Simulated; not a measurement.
# B3As: from a guess to a relaxed structure, part 2 of 2

The task: take a trial cell of B3As to zero force and stress.

DFT PBE, scalar-relativistic, plane waves, PAW. The steps go on from the part before.

### 4 Relaxation on the finer mesh

The end of the coarse run is made exact in the group found at a tolerance of 0.06 Å and reduced to its primitive cell.

The input, input.yaml:

```yaml
crystal:
  lattice:
    - [3.3775079095, 0.0, 0.0]
    - [0.0, 3.3775079095, 0.0]
    - [0.0, 0.0, 3.3775079095]
  atoms:
    - { symbol: B, position: [0.0, 0.5, 0.5] }
    - { symbol: B, position: [0.5, 0.0, 0.5] }
    - { symbol: B, position: [0.5, 0.5, 0.0] }
    - { symbol: As, position: [0.0, 0.0, 0.0] }
basis:
  ecutwfc: 420
kpoints:
  mp_grid: { grid: [14, 14, 14] }
hamiltonian:
  xc: pbe
scf:
  occupations: { method: gaussian, width: 0.1 }
output:
  forces: true
  stress: true
  eigenvalues: true
relax:
  adjacent_minimum: "off"
  f_tol: 0.01
  max_steps: 80
  cell: { stress_tol: 0.05 }
```

Started as:

```bash
$ dft run input.yaml --threads 1 --pin off --max-ram 2560MiB --backend cpu --events-out ev --progress --plain --runs-dir out
```

Output (excerpt; [...] marks lines left out):

```text
Warning: RAYON_NUM_THREADS=1 ignored (pool sized by the plan → 1); use --threads N
[...]
Pseudopotentials: kind: paw
Pseudopotential: B, paw, valence charge 3, recommended cutoff 420 eV (normal), B.paw
Pseudopotential: As, paw, valence charge 15, recommended cutoff 420 eV (normal), As.paw
Functional definition: PBE
[...]
Crystal: 4 atoms, lattice volume = 38.529 Å³
Basis set: ecut = 420 eV, 739 PW (Γ), exchange–correlation on 48×48×48 points (8 copies of the dense FFT grid, shifted against one another)
Bands: 16, of which v1, the nominal top of the filled ones, is band 12 counted from 1 (11 counted from 0)
Symmetry: 48 space group operations
Space group: Pm-3m (ITA 221), of the structure as read, at distance tolerance 3.4e-5 Å
k-points: 120 of 2744
[...]
SCF iter   1: F=—  HF=-5316.022164 eV  |F-HF|=—  |Δ(HF+E_count)|=         —  Δρ=3.99e-3  dr2=3.64e-3  ethr=1.77e-3  ⟨swp⟩=5.1  Hψ=8898  notcnv=0
[...]
  P = ⅓ Tr σ = 0.0011 GPa (0.011 kbar)
--- Band table (eV; the first three rows and the last of 120) ---
  k-point 0: bands = ["-23.9672", "-23.9672", "-23.9557", "-23.9557", "-23.9557", "-4.0530", "6.8284", "6.8284", "6.8284", "8.5877", "10.2079", "10.2079", "16.0096", "16.0096", "16.0096", "16.9797"]
[...]
--- Relaxed structure (3 steps of the walk, 3 accepted, 1 SCFs on fresh bases) ---
  F+E_penalty+E_count = -5316.02139110 eV   max|allowed force component| = 4.643e-31 eV/Å   (the final SCF, on the basis selected at the relaxed cell)
  cell:  # Å, volume = 38.5796 Å³
    - [3.378981815416748, -6.018531076210112e-36, -1.0030885127016853e-35]
    - [-2.0061770254033706e-36, 3.378981815416748, -2.0061770254033706e-36]
    - [-2.0061770254033706e-36, -2.0061770254033706e-36, 3.378981815416748]
  atoms:
    - { symbol: B, position: [-7.424768050726901e-36, 0.5, 0.5] }
    - { symbol: B, position: [0.5, -1.4849536101101301e-37, 0.5] }
    - { symbol: B, position: [0.5, 0.5, 1.6885191056007446e-48] }
    - { symbol: As, position: [6.830786606677987e-36, -1.336458249135583e-36, -7.428065924434634e-49] }
```

Wall time 35 s (1 thread of Intel Xeon at 2.50GHz (Skylake/Cascade Lake), shared host); peak memory 0.39 GiB.

Step by step:

| step | energy from step 1 (eV/cell) | largest force component (eV/Å) | pressure (GPa) | volume (Å³) |
| --- | --- | --- | --- | --- |
| 1 | 0.0000 | 0.0000 | 0.16 | 38.53 |
| 2 | 0.0000 | 0.0000 | 0.05 | 38.56 |
| 3 | 0.0000 | 0.0000 | 0.00 | 38.58 |
| 4 | 0.0000 | 0.0000 | 0.00 | 38.58 |

Step 1 is the start. Step 4 repeats the geometry before it on a plane-wave basis chosen anew for that cell, so its energy need not be comparable with the rows above.

|  | before | after | change |
| --- | --- | --- | --- |
| a (Å) | 3.378 | 3.379 | 0.0 % |
| b (Å) | 3.378 | 3.379 | 0.0 % |
| c (Å) | 3.378 | 3.379 | 0.0 % |
| volume (Å³/atom) | 9.63 | 9.64 | +0.1 % |
| shortest distance (Å) | 2.388 | 2.389 | 0.0 % |
| space group (0.01 Å) | Pm-3m | Pm-3m | same |

Forces and stress were held to the start's 48 operations: a distortion of lower symmetry was not tested.

### 5 Changing settings: xc r2scan

The input, input.yaml:

```yaml
crystal:
  lattice:
    - [3.3789818154, 0.0, 0.0]
    - [0.0, 3.3789818154, 0.0]
    - [0.0, 0.0, 3.3789818154]
  atoms:
    - { symbol: B, position: [0.0, 0.5, 0.5] }
    - { symbol: B, position: [0.5, 0.0, 0.5] }
    - { symbol: B, position: [0.5, 0.5, 0.0] }
    - { symbol: As, position: [0.0, 0.0, 0.0] }
basis:
  ecutwfc: 420
kpoints:
  mp_grid: { grid: [14, 14, 14] }
hamiltonian:
  xc: r2scan
scf:
  occupations: { method: gaussian, width: 0.1 }
output:
  forces: true
  eigenvalues: true
  stress: true
```

Started as:

```bash
$ dft run input.yaml --threads 1 --pin off --max-ram 2560MiB --backend cpu --events-out ev --progress --plain --runs-dir out
```

Output (excerpt; [...] marks lines left out):

```text
Warning: basis.ecutwfc = 420 eV is below the records' recommended 500 eV, and the density's cutoff is lower with it unless basis.ecutrho_ratio is high enough to keep the records' density cutoff: compare with a run at a higher cutoff
Warning: RAYON_NUM_THREADS=1 ignored (pool sized by the plan → 1); use --threads N
[...]
[... 1 set-up line as earlier in the session ...]
Pseudopotential: B, paw, valence charge 3, recommended cutoff 500 eV (meta_gga), B.paw
Pseudopotential: As, paw, valence charge 15, recommended cutoff 500 eV (meta_gga), As.paw
Functional definition: r2SCAN
[...]
Crystal: 4 atoms, lattice volume = 38.580 Å³
Basis set: ecut = 420 eV, 739 PW (Γ), exchange–correlation on 96×96×96 points (64 copies of the dense FFT grid, shifted against one another)
Bands: 16, of which v1, the nominal top of the filled ones, is band 12 counted from 1 (11 counted from 0)
[... 2 set-up lines as earlier in the session ...]
k-points: 120 of 2744
[...]
the search or the solves at the SCF's close seem to have found levels that the self-consistency loop had missed (the run counts 1). By its estimate they hold under 1e-12 electrons; where the run keeps them, the occupations were computed again with them
[...]
SCF converged after 6 iterations
Free energy (F): -5325.718525 eV
[...]
E sigma→0 (E₀):  -5325.715437 eV
Entropy (-TS):   -0.006176 eV (-1.544 meV/atom)
Fermi energy:    12.875209 eV
[...]
--- Forces (eV/Å), atoms counted from 1 ---
  atom   1  B      0.00000000    -0.00000000     0.00000000
  atom   2  B      0.00000000    -0.00000000     0.00000000
  atom   3  B      0.00000000    -0.00000000     0.00000000
  atom   4  As     0.00000000     0.00000000     0.00000000
[...]
--- Stress (GPa, compression-positive) ---
       -1.176778       0.000000       0.000000
        0.000000      -1.176778       0.000000
        0.000000       0.000000      -1.176778
  P = ⅓ Tr σ = -1.1768 GPa (-11.768 kbar)
--- Band table (eV; the first three rows and the last of 120) ---
  k-point 0: bands = ["-24.8419", "-24.8419", "-24.8319", "-24.8319", "-24.8319", "-5.0345", "6.4567", "6.4567", "6.4567", "8.5070", "10.0638", "10.0638", "16.4269", "16.4269", "16.4269", "17.3772"]
[...]
```

It took 18 s on 1 thread of Intel Xeon at 2.50GHz (Skylake/Cascade Lake), shared host; peak memory 0.44 GiB.

| run | ending | energy change | pressure (GPa) | gap (eV) | force (eV/Å) | cycles | time |
| --- | --- | --- | --- | --- | --- | --- | --- |
| step 4 | converged | - | 0.0 | 0.00 | 0.00 | - | 35 s |
| variant | converged | not comparable | -1.2 | 0.00 | 0.00 | 6 | 18 s |

A change of functional puts the total energy on another scale; the pressure goes from 0.0 to -1.2 GPa. The cutoff is under what these potentials recommend, as the log warns, so basis error is mixed in.

### 6 Outcome

What follows sums up all 2 parts. Changes of volume or cell count from the first structure of part 1.

| quantity | value |
| --- | --- |
| symmetry at the end (tolerance 0.05 Å) | space group Pm-3m (No. 221) |
| conventional cell | a = 3.379 Å, b = 3.379 Å, c = 3.379 Å, α = 90.00°, β = 90.00°, γ = 90.00° |
| volume | 9.64 Å³/atom |
| energy over the elements | +1.97 eV/atom |
| gap on the mesh | none (metal) |

In words: The space group Pm-3m (No. 221) is kept, and the volume per atom shrinks by 13.0 % from the first guess. With a positive formation energy it can't be a ground state. No finished test with a distortion of lower symmetry is shown, so the end may be a saddle point.
